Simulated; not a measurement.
# W: one candidate structure, part 3 of 3

Aim: relax W from this start, samarium (9R) type (R-3m, No. 166), and see where it ends.

DFT PBEsol, scalar-relativistic, plane waves, PAW. Earlier steps stand in the parts before.

**5. The relaxation**

input.yaml reads:

```yaml
crystal:
  lattice:
    - [1.3798908843, 0.7966803735, 7.2682377893]
    - [-1.3798908843, 0.7966803735, 7.2682377893]
    - [0.0, -1.593360747, 7.2682377893]
  atoms:
    - { symbol: W, position: [0.0, 0.0, 0.0] }
    - { symbol: W, position: [0.2224825682, 0.2224825682, 0.2224825682] }
    - { symbol: W, position: [0.7775174318, 0.7775174318, 0.7775174318] }
basis:
  ecutwfc: 420
kpoints:
  mp_grid: { grid: [21, 21, 21] }
hamiltonian:
  xc: pbesol
scf:
  occupations: { method: gaussian, width: 0.1 }
output:
  forces: true
  stress: true
  eigenvalues: true
relax:
  adjacent_minimum: "off"
  f_tol: 0.01
  max_steps: 80
  cell: { stress_tol: 0.05 }
```

What it wrote:

```text
Warning: RAYON_NUM_THREADS=1 ignored (pool sized by the plan → 1); use --threads N
basis.fft_grid_basis auto: the FFT boxes are laid along the combinations [[1, 0, -1], [0, 1, -1], [0, 0, 1]] of the cell's own vectors, 2.760, 2.760 and 7.441 Å long. The dense box has 20×20×50 points. Along the cell's own vectors, as sized, it would have 50×50×50, 6.25 times as many. Of the 12 symmetry operations that the crystal satisfies within crystal.symmetry.tolerance (time reversal apart; of a slab, those that keep its plane) the dense box along the cell's own vectors carries 12, and the one as laid loses 8 of those. basis.fft_grid_basis: typed keeps the cell's own vectors: state it where this run's energies or levels are differenced outside the engine with another run's, or held beside a run that keeps those vectors.
Engine: dft, x86_64-unknown-linux-gnu
Pseudopotentials: kind: paw
Pseudopotential: W, paw, valence charge 14, recommended cutoff 420 eV (normal), W.paw
Functional definition: PBEsol
  exchange = pbesol_x
  correlation = pbesol_c
Crystal: 3 atoms, lattice volume = 47.941 Å³
Basis set: ecut = 420 eV, 937 PW (Γ), FFT grids on a1−a3, a2−a3, a3, exchange–correlation on 40×40×100 points (8 copies of the dense FFT grid, shifted against one another)
Bands: 26, of which v1, the nominal top of the filled ones, is band 21 counted from 1 (20 counted from 0)
Symmetry: 12 space group operations
Space group: R-3m (ITA 166), of the structure as read, at distance tolerance 3.6e-5 Å
k-points: 891 of 9261
Non-local potential: W, projectors of the file, l = 0: 3, l = 1: 2, l = 2: 2, l = 3: 1
PAW form: soft (Blöchl's): semilocal exchange-correlation on the pseudo side does not see the compensation charge
PAW frozen core: W, regenerated for the run's functional, and the local potential with it (the file was generated under x = pbe(κ = 0.804, μ = 0.2195149727645171), c = pbe(β = 0.06672455060314922))
PAW one-centre angular grid: W, 590 points (default); XC on 64 Gauss nodes
Initial density: superposition of atomic densities (neutral atoms: chi_scale 0, normalization atom), corrected by the library's trained network
Initial wavefunctions: pseudopotential atomic-orbital guess
Functional: x = pbesol(κ = 0.804, μ = 0.12345679012345678), c = pbesol(β = 0.046)
SCF iter   1: F=—  HF=-30768.216562 eV  |F-HF|=—  |Δ(HF+E_count)|=         —  Δρ=6.47e-3  dr2=2.39e-2  ethr=1.77e-3  ⟨swp⟩=5.0  Hψ=98196  notcnv=0
preconditioner: auto → Kerker (q_TF=auto, 2.669 Å⁻¹)  [metal: Δε(μ)=0.001 eV  Ē_g=5.057 eV  σ=0.100 eV  W_gap=0.00  n_scr=12 (ndim 8)  ℏωp=22.8 eV  f_vac=0.000  D(μ)=2.89/eV (n_scr^D=30)]
SCF iter   2: F=—  HF=-30768.213505 eV  |F-HF|=—  |Δ(HF+E_count)|=   3.06e-3  Δρ=4.01e-3  dr2=8.99e-3  ethr=5.68e-5  ⟨swp⟩=1.0  Hψ=30374  notcnv=0
SCF iter   3: F=—  HF=-30768.211437 eV  |F-HF|=—  |Δ(HF+E_count)|=   2.07e-3  Δρ=4.71e-4  dr2=9.32e-5  ethr=2.14e-5  ⟨swp⟩=2.0  Hψ=29894  notcnv=0
SCF iter   4: F=—  HF=-30768.211415 eV  |F-HF|=—  |Δ(HF+E_count)|=   2.23e-5  Δρ=7.63e-5  dr2=1.33e-6  ethr=2.22e-7  ⟨swp⟩=2.0  Hψ=30534  notcnv=0
iter 5 did not close the SCF: its close was put off for the readings that it lacked (scf_convergence_deferred on its scf_iter line)
SCF iter   5: F=-30768.211415 eV  HF=-30768.211415 eV  |F-HF|=1.32e-8  |Δ(HF+E_count)|=   3.63e-8  Δρ=1.28e-5  dr2=5.22e-8  ethr=3.16e-9  ⟨swp⟩=2.5  Hψ=38126  notcnv=0
SCF iter   6: F=-30768.211415 eV  HF=-30768.211415 eV  |F-HF|=5.24e-10  |Δ(HF+E_count)|=   6.62e-9  Δρ=1.93e-6  dr2=1.40e-9  ethr=1.24e-10  ⟨swp⟩=3.6  Hψ=83091  notcnv=0
the search or the solves at the SCF's close seem to have found levels that the self-consistency loop had missed (the run counts 1). By its estimate they hold under 1e-12 electrons; where the run keeps them, the occupations were computed again with them
SCF 1 converged in 6 iterations: F = -30768.211415 eV  dr2 = 1.40e-9
relax step   1: F+E_penalty+E_count = -30768.21141511 eV  Δ(F+E_penalty+E_count) = +0.000e0 eV  max|allowed force component| = 2.722e-2 eV/Å  Δτ_max = 0.0000 Å  P = +0.448 GPa  Ω = 47.941 Å³  (6 SCF iters, dr2 threshold 1.00e-7 eV, accepted)
Crystal: 3 atoms, lattice volume = 48.283 Å³
Basis set: ecut = 420 eV, 949 PW (Γ), FFT grids on a1−a3, a2−a3, a3, exchange–correlation on 40×40×100 points (8 copies of the dense FFT grid, shifted against one another)
Initial density: handed on by an earlier stage of this run
Initial wavefunctions: those handed on with the density
iter 1 solved again at ethr=1.09e-5 eV; its pass at ethr=3.10e-3 eV (dr2=4.57e-3 eV) is discarded
SCF iter   1: F=—  HF=-30768.210181 eV  |F-HF|=—  |Δ(HF+E_count)|=         —  Δρ=1.47e-3  dr2=4.63e-3  ethr=1.09e-5  ⟨swp⟩=2.1  Hψ=120823  notcnv=0
preconditioner: auto → Kerker (q_TF=auto, 2.666 Å⁻¹)  [metal: Δε(μ)=0.001 eV  Ē_g=5.032 eV  σ=0.100 eV  W_gap=0.00  n_scr=12 (ndim 8)  ℏωp=22.7 eV  f_vac=0.000  D(μ)=2.94/eV (n_scr^D=36)]
SCF iter   2: F=—  HF=-30768.209883 eV  |F-HF|=—  |Δ(HF+E_count)|=   2.97e-4  Δρ=8.18e-4  dr2=1.56e-3  ethr=1.09e-5  ⟨swp⟩=1.0  Hψ=23166  notcnv=0
SCF iter   3: F=—  HF=-30768.209714 eV  |F-HF|=—  |Δ(HF+E_count)|=   1.69e-4  Δρ=8.89e-5  dr2=1.33e-5  ethr=3.71e-6  ⟨swp⟩=1.2  Hψ=23361  notcnv=0
SCF iter   4: F=—  HF=-30768.209707 eV  |F-HF|=—  |Δ(HF+E_count)|=   6.63e-6  Δρ=2.55e-5  dr2=8.26e-7  ethr=3.18e-8  ⟨swp⟩=2.0  Hψ=30353  notcnv=0
iter 5 did not close the SCF: its close was put off for the readings that it lacked (scf_convergence_deferred on its scf_iter line)
SCF iter   5: F=-30768.209707 eV  HF=-30768.209707 eV  |F-HF|=1.54e-7  |Δ(HF+E_count)|=   1.94e-7  Δρ=9.03e-6  dr2=1.72e-7  ethr=1.97e-9  ⟨swp⟩=2.0  Hψ=31464  notcnv=0
SCF iter   6: F=-30768.209707 eV  HF=-30768.209707 eV  |F-HF|=1.50e-9  |Δ(HF+E_count)|=   2.26e-8  Δρ=1.67e-6  dr2=2.17e-9  ethr=4.09e-10  ⟨swp⟩=2.9  Hψ=80360  notcnv=0
SCF 2 converged in 6 iterations: F = -30768.209707 eV  dr2 = 2.17e-9
relax step   2: F+E_penalty+E_count = -30768.20970714 eV  Δ(F+E_penalty+E_count) = +1.708e-3 eV  max|allowed force component| = 9.822e-2 eV/Å  Δτ_max = 0.0055 Å  P = -1.494 GPa  Ω = 48.283 Å³  energy of the carried Pulay correction = -1.192e-4 eV  (6 SCF iters, dr2 threshold 3.00e-7 eV, rejected (line search))
Crystal: 3 atoms, lattice volume = 48.029 Å³
iter 1 solved again at ethr=6.08e-6 eV; its pass at ethr=3.10e-3 eV (dr2=2.55e-3 eV) is discarded
SCF iter   1: F=—  HF=-30768.211883 eV  |F-HF|=—  |Δ(HF+E_count)|=         —  Δρ=1.06e-3  dr2=2.60e-3  ethr=6.08e-6  ⟨swp⟩=2.5  Hψ=120430  notcnv=0
preconditioner: auto → Kerker (q_TF=auto, 2.668 Å⁻¹)  [metal: Δε(μ)=0.001 eV  Ē_g=5.058 eV  σ=0.100 eV  W_gap=0.00  n_scr=12 (ndim 8)  ℏωp=22.7 eV  f_vac=0.000  D(μ)=2.91/eV (n_scr^D=30)]
SCF iter   2: F=—  HF=-30768.211726 eV  |F-HF|=—  |Δ(HF+E_count)|=   1.57e-4  Δρ=5.89e-4  dr2=8.76e-4  ethr=6.08e-6  ⟨swp⟩=1.0  Hψ=23166  notcnv=0
SCF iter   3: F=—  HF=-30768.211636 eV  |F-HF|=—  |Δ(HF+E_count)|=   9.03e-5  Δρ=6.43e-5  dr2=7.30e-6  ethr=2.09e-6  ⟨swp⟩=1.2  Hψ=23359  notcnv=0
SCF iter   4: F=—  HF=-30768.211634 eV  |F-HF|=—  |Δ(HF+E_count)|=   1.92e-6  Δρ=1.87e-5  dr2=4.48e-7  ethr=1.74e-8  ⟨swp⟩=2.0  Hψ=30377  notcnv=0
SCF iter   5: F=—  HF=-30768.211634 eV  |F-HF|=—  |Δ(HF+E_count)|=   1.56e-7  Δρ=6.71e-6  dr2=1.04e-7  ethr=1.07e-9  ⟨swp⟩=2.0  Hψ=31569  notcnv=0
SCF iter   6: F=—  HF=-30768.211634 eV  |F-HF|=—  |Δ(HF+E_count)|=   1.33e-8  Δρ=1.29e-6  dr2=1.69e-9  ethr=2.48e-10  ⟨swp⟩=2.3  Hψ=31711  notcnv=0
SCF iter   7: F=-30768.211634 eV  HF=-30768.211634 eV  |F-HF|=0.00e0  |Δ(HF+E_count)|=  3.93e-10  Δρ=2.65e-7  dr2=2.64e-11  ethr=1.00e-12  ⟨swp⟩=5.5  Hψ=119377  notcnv=0
the search or the solves at the SCF's close seem to have found levels that the self-consistency loop had missed (the run counts 1). By its estimate they hold under 1e-12 electrons; where the run keeps them, the occupations were computed again with them
SCF 3 converged in 7 iterations: F = -30768.211634 eV  dr2 = 2.64e-11
relax step   3: F+E_penalty+E_count = -30768.21163398 eV  Δ(F+E_penalty+E_count) = -2.189e-4 eV  max|allowed force component| = 1.664e-4 eV/Å  Δτ_max = 0.0012 Å  P = -0.044 GPa  Ω = 48.029 Å³  energy of the carried Pulay correction = -3.083e-5 eV  (7 SCF iters, accepted)
Crystal: 3 atoms, lattice volume = 48.025 Å³
iter 1 solved again at ethr=4.74e-10 eV; its pass at ethr=3.10e-3 eV (dr2=1.99e-7 eV) is discarded
SCF iter   1: F=—  HF=-30768.211635 eV  |F-HF|=—  |Δ(HF+E_count)|=         —  Δρ=2.40e-5  dr2=2.97e-7  ethr=4.74e-10  ⟨swp⟩=2.6  Hψ=119514  notcnv=0
preconditioner: auto → Kerker (q_TF=auto, 2.668 Å⁻¹)  [metal: Δε(μ)=0.001 eV  Ē_g=5.059 eV  σ=0.100 eV  W_gap=0.01  n_scr=12 (ndim 8)  ℏωp=22.7 eV  f_vac=0.000  D(μ)=2.91/eV (n_scr^D=36)]
SCF iter   2: F=—  HF=-30768.211637 eV  |F-HF|=—  |Δ(HF+E_count)|=   2.58e-6  Δρ=1.33e-5  dr2=9.44e-8  ethr=4.74e-10  ⟨swp⟩=1.1  Hψ=23322  notcnv=0
iter 3 did not close the SCF: its close was put off for the readings that it lacked (scf_convergence_deferred on its scf_iter line)
SCF iter   3: F=-30768.211637 eV  HF=-30768.211637 eV  |F-HF|=5.86e-10  |Δ(HF+E_count)|=   3.18e-8  Δρ=1.56e-6  dr2=1.14e-9  ethr=2.25e-10  ⟨swp⟩=2.4  Hψ=29496  notcnv=0
iter 4 did not close the SCF: its close was put off for the readings that it lacked (scf_convergence_deferred on its scf_iter line)
SCF iter   4: F=-30768.211637 eV  HF=-30768.211637 eV  |F-HF|=0.00e0  |Δ(HF+E_count)|=  4.22e-10  Δρ=3.00e-7  dr2=2.02e-11  ethr=2.73e-12  ⟨swp⟩=2.0  Hψ=30690  notcnv=0
iter 5 did not close the SCF: its close was put off for the readings that it lacked (scf_convergence_deferred on its scf_iter line)
SCF iter   5: F=-30768.211637 eV  HF=-30768.211637 eV  |F-HF|=3.64e-12  |Δ(HF+E_count)|=  3.64e-12  Δρ=4.03e-8  dr2=5.25e-13  ethr=1.00e-12  ⟨swp⟩=1.0  Hψ=23166  notcnv=0
iter 6 did not close the SCF: its close was put off for the readings that it lacked (scf_convergence_deferred on its scf_iter line)
SCF iter   6: F=-30768.211637 eV  HF=-30768.211637 eV  |F-HF|=3.64e-12  |Δ(HF+E_count)|=  1.46e-11  Δρ=1.00e-8  dr2=5.66e-14  ethr=1.00e-12  ⟨swp⟩=1.0  Hψ=23166  notcnv=0
SCF iter   7: F=-30768.211637 eV  HF=-30768.211637 eV  |F-HF|=1.09e-11  |Δ(HF+E_count)|=  1.46e-11  Δρ=2.11e-9  dr2=4.75e-15  ethr=1.00e-12  ⟨swp⟩=1.0  Hψ=49910  notcnv=0
SCF 4 converged in 7 iterations: F = -30768.211637 eV  dr2 = 4.75e-15
relax step   4: F+E_penalty+E_count = -30768.21163724 eV  Δ(F+E_penalty+E_count) = -3.255e-6 eV  max|allowed force component| = 3.687e-4 eV/Å  Δτ_max = 0.0000 Å  P = -0.014 GPa  Ω = 48.025 Å³  energy of the carried Pulay correction = -2.939e-5 eV  (7 SCF iters, dr2 threshold 1.11e-8 eV, accepted)
Initial wavefunctions: pseudopotential atomic-orbital guess (no wavefunctions were taken with the density)
iter 1 solved again at ethr=1.11e-8 eV; its pass at ethr=3.10e-3 eV (dr2=4.68e-6 eV) is discarded
SCF iter   1: F=—  HF=-30768.211666 eV  |F-HF|=—  |Δ(HF+E_count)|=         —  Δρ=5.25e-6  dr2=1.86e-9  ethr=1.11e-8  ⟨swp⟩=3.7  Hψ=164136  notcnv=0
SCF iter   2: F=—  HF=-30768.211668 eV  |F-HF|=—  |Δ(HF+E_count)|=   2.61e-6  Δρ=2.87e-6  dr2=5.27e-10  ethr=4.43e-12  ⟨swp⟩=3.0  Hψ=48675  notcnv=0
iter 3 did not close the SCF: its close was put off for the readings that it lacked (scf_convergence_deferred on its scf_iter line)
SCF iter   3: F=-30768.211668 eV  HF=-30768.211668 eV  |F-HF|=7.28e-12  |Δ(HF+E_count)|=  1.02e-10  Δρ=2.49e-7  dr2=1.02e-11  ethr=1.26e-12  ⟨swp⟩=2.6  Hψ=42129  notcnv=0
iter 4 did not close the SCF: its close was put off for the readings that it lacked (scf_convergence_deferred on its scf_iter line)
SCF iter   4: F=-30768.211668 eV  HF=-30768.211668 eV  |F-HF|=3.64e-12  |Δ(HF+E_count)|=  1.09e-11  Δρ=8.76e-8  dr2=2.41e-12  ethr=1.00e-12  ⟨swp⟩=1.0  Hψ=23166  notcnv=0
iter 5 did not close the SCF: its close was put off for the readings that it lacked (scf_convergence_deferred on its scf_iter line)
SCF iter   5: F=-30768.211668 eV  HF=-30768.211668 eV  |F-HF|=0.00e0  |Δ(HF+E_count)|=  7.28e-12  Δρ=6.51e-9  dr2=1.82e-14  ethr=1.00e-12  ⟨swp⟩=1.0  Hψ=23166  notcnv=0
iter 6 did not close the SCF: its close was put off for the readings that it lacked (scf_convergence_deferred on its scf_iter line)
SCF iter   6: F=-30768.211668 eV  HF=-30768.211668 eV  |F-HF|=1.09e-11  |Δ(HF+E_count)|=  3.64e-12  Δρ=1.85e-9  dr2=1.93e-15  ethr=1.00e-12  ⟨swp⟩=1.0  Hψ=23166  notcnv=0
SCF iter   7: F=-30768.211668 eV  HF=-30768.211668 eV  |F-HF|=3.64e-12  |Δ(HF+E_count)|=  3.64e-12  Δρ=4.30e-10  dr2=6.62e-17  ethr=1.00e-12  ⟨swp⟩=2.5  Hψ=58633  notcnv=0
SCF 5 converged in 7 iterations: F = -30768.211668 eV  dr2 = 6.62e-17
relax step   5: F+E_penalty+E_count = -30768.21166825 eV  Δ(F+E_penalty+E_count) = -3.101e-5 eV  max|allowed force component| = 3.693e-4 eV/Å  Δτ_max = 0.0000 Å  P = -0.014 GPa  Ω = 48.025 Å³  stress off target by 2.30e-2 GPa  SCF on the basis re-selected at this cell (its energy is not comparable with the rows above)  (7 SCF iters)
basis re-selected at this cell: Δ(F+E_penalty+E_count) = -3.101e-5 eV, ΔP = +0.000 GPa vs the last step (what re-selecting the basis moved, of the pressure what is left beyond the Pulay correction that the steps carried, after the strain that the cell walked since its last selection, with what the two solves' SCF thresholds leave and, on support functions, any second-order correction that the steps lacked; it is no measure of the basis error at this ecutwfc). This SCF's stress stands 2.30e-2 GPa from its target on what of the cell is left free (relax.cell.stress_tol is 5.00e-2 GPa) and its largest allowed force component is 3.69e-4 eV/Å (relax.f_tol is 1.00e-2 eV/Å): within both
SCF converged after 7 iterations
Free energy (F): -30768.211668 eV
Harris-Foulkes:  -30768.211668 eV  (|F-HF|=3.64e-12)
Internal energy: -30768.197111 eV  (E = F + TS)
E sigma→0 (E₀):  -30768.204390 eV
Entropy (-TS):   -0.014557 eV (-4.852 meV/atom)
Fermi energy:    21.826128 eV
--- Per-component energies (eV) ---
  E_band       = -256.942923
  E_kinetic    = 1351.107361
  E_local      = -1837.320459  (includes V_loc(G=0)·N_el)
  E_nonlocal   = 10.755677
  E_hartree    = 657.677296
  E_xc         = -795.180919
  E_vxc        = -715.324792  (∫ρ·V_xc dr)
  E_paw        = -25308.402174  (= ΣΔE_a)
  E_vpaw       = -381.515117  (= ΣTr[D̂ρ^β])
  E_aug_tail   = -0.000187  (compensation charges beyond the density's cutoff)
  E_ewald      = -4847.499085
  E_core_change = 0.665377  (= ΣΔE_core)
  E_smearing   = -0.014557  (= −TS)
  E_closure    = 0.000000  (closes the sum)
  Σ components = -30768.211668   (vs F -30768.211668, Δ=0.00e0)
--- Forces (eV/Å), atoms counted from 1 ---
  atom   1  W     -0.00000000     0.00000000     0.00000000
  atom   2  W     -0.00000000    -0.00000000     0.00036926
  atom   3  W      0.00000000     0.00000000    -0.00036926
  max |Σ_I F_I| component: 4.63e-18 eV/Å
--- Stress (GPa, compression-positive) ---
       -0.022988       0.000000       0.000000
        0.000000      -0.022988       0.000000
        0.000000       0.000000       0.003865
  P = ⅓ Tr σ = -0.0140 GPa (-0.140 kbar)
--- Band table (eV; the first three rows and the last of 891) ---
  k-point 0: bands = ["-51.7930", "-51.7390", "-51.7044", "-16.3720", "-16.3615", "-15.5715", "-15.4153", "-15.4153", "-15.3947", "-15.3947", "-15.3143", "-15.3143", "12.6126", "15.4295", "15.4424", "20.1433", "20.1741", "20.2196", "21.2534", "21.2534", "21.4180", "21.4180", "21.8253", "21.8253", "23.9913", "23.9913"]
  k-point 1: bands = ["-51.7902", "-51.7368", "-51.7021", "-16.3765", "-16.3461", "-15.5732", "-15.4431", "-15.4226", "-15.4206", "-15.4016", "-15.3433", "-15.3195", "12.7115", "15.5004", "15.5739", "20.0112", "20.1099", "20.2408", "21.1680", "21.3370", "21.3680", "21.5076", "21.7723", "21.9080", "23.8462", "23.9072"]
  k-point 2: bands = ["-51.7820", "-51.7306", "-51.6955", "-16.3732", "-16.3185", "-15.5790", "-15.5228", "-15.4952", "-15.4436", "-15.4262", "-15.4215", "-15.3348", "13.0008", "15.7496", "15.9054", "19.6998", "19.8803", "20.2921", "20.9275", "21.2637", "21.5833", "21.6266", "21.7731", "22.1483", "23.4875", "23.6945"]
  k-point 890: bands = ["-51.7780", "-51.7582", "-51.6929", "-16.6062", "-15.8656", "-15.8286", "-15.4611", "-15.4407", "-15.3879", "-15.3687", "-15.3547", "-15.3343", "13.7139", "13.7734", "15.9373", "19.7679", "19.8563", "21.1168", "21.3116", "21.3727", "21.5952", "21.6177", "21.6599", "21.7775", "24.3373", "24.3568"]
--- Relaxed structure (4 steps of the walk, 3 accepted, 1 SCFs on fresh bases) ---
  F+E_penalty+E_count = -30768.21166825 eV   max|allowed force component| = 3.693e-4 eV/Å   (the final SCF, on the basis selected at the relaxed cell)
  cell:  # Å, volume = 48.0253 Å³
    - [1.379831386120627, 0.7966460222130393, 7.281615803239178]
    - [-1.379831386120627, 0.7966460222130393, 7.281615803239178]
    - [5.655808996584965e-35, -1.593292044426077, 7.281615803239178]
  atoms:
    - { symbol: W, position: [-2.1373162992982884e-35, -1.047281712998068e-34, 1.2455303612504965e-34] }
    - { symbol: W, position: [0.22242713450520676, 0.22242713450520676, 0.22242713450520676] }
    - { symbol: W, position: [0.7775728654947932, 0.7775728654947932, 0.7775728654947934] }
```

It took 5.1 min on 1 thread of an x86-64 CPU, shared host; peak memory 1.1 GiB.

The steps of the relaxation:

```
step  E - E(step 1) (eV/cell)  largest force component (eV/Å)  pressure (GPa)  volume (Å³)
   1                   0.0000                          0.0272            0.45        47.94
   2                   0.0017                          0.0982           -1.49        48.28
   3                  -0.0002                          0.0002           -0.04        48.03
   4                  -0.0002                          0.0004           -0.01        48.03
   5                  -0.0003                          0.0004           -0.01        48.03
```

Step 1 is the start. Step 5 repeats the geometry before it on a plane-wave basis chosen anew for that cell, so its energy need not be comparable with the rows above. The walk judges its steps with a correction for the finite basis (Pulay term) that this column leaves out, so accepted steps can climb here and lower ones be refused.

Lengths and angles in the start's conventional setting:

|  | before | after | change |
| --- | --- | --- | --- |
| a (Å) | 2.760 | 2.760 | 0.0 % |
| b (Å) | 2.760 | 2.760 | 0.0 % |
| c (Å) | 21.805 | 21.845 | +0.2 % |
| volume (Å³/atom) | 15.98 | 16.01 | +0.2 % |
| shortest distance (Å) | 2.760 | 2.760 | 0.0 % |
| space group (0.01 Å) | R-3m | R-3m | same |

Forces and stress were held to the start's 12 operations: a distortion of lower symmetry was not tested.

**6. Results**

This closing draws on all 3 parts. Changes of volume or cell count from the first structure of part 1.

| quantity | value |
| --- | --- |
| cell (conventional) | a = 2.760 Å, b = 2.760 Å, c = 21.845 Å, α = 90.00°, β = 90.00°, γ = 120.00° |
| space group | R-3m (No. 166) |
| volume | 16.01 Å³/atom |
| gap on the mesh | none (metal) |

**Reading.** The space group stayed R-3m, and from the first guess the volume went from 18.51 to 16.01 Å³/atom. The runs treat W without spin-orbit coupling.
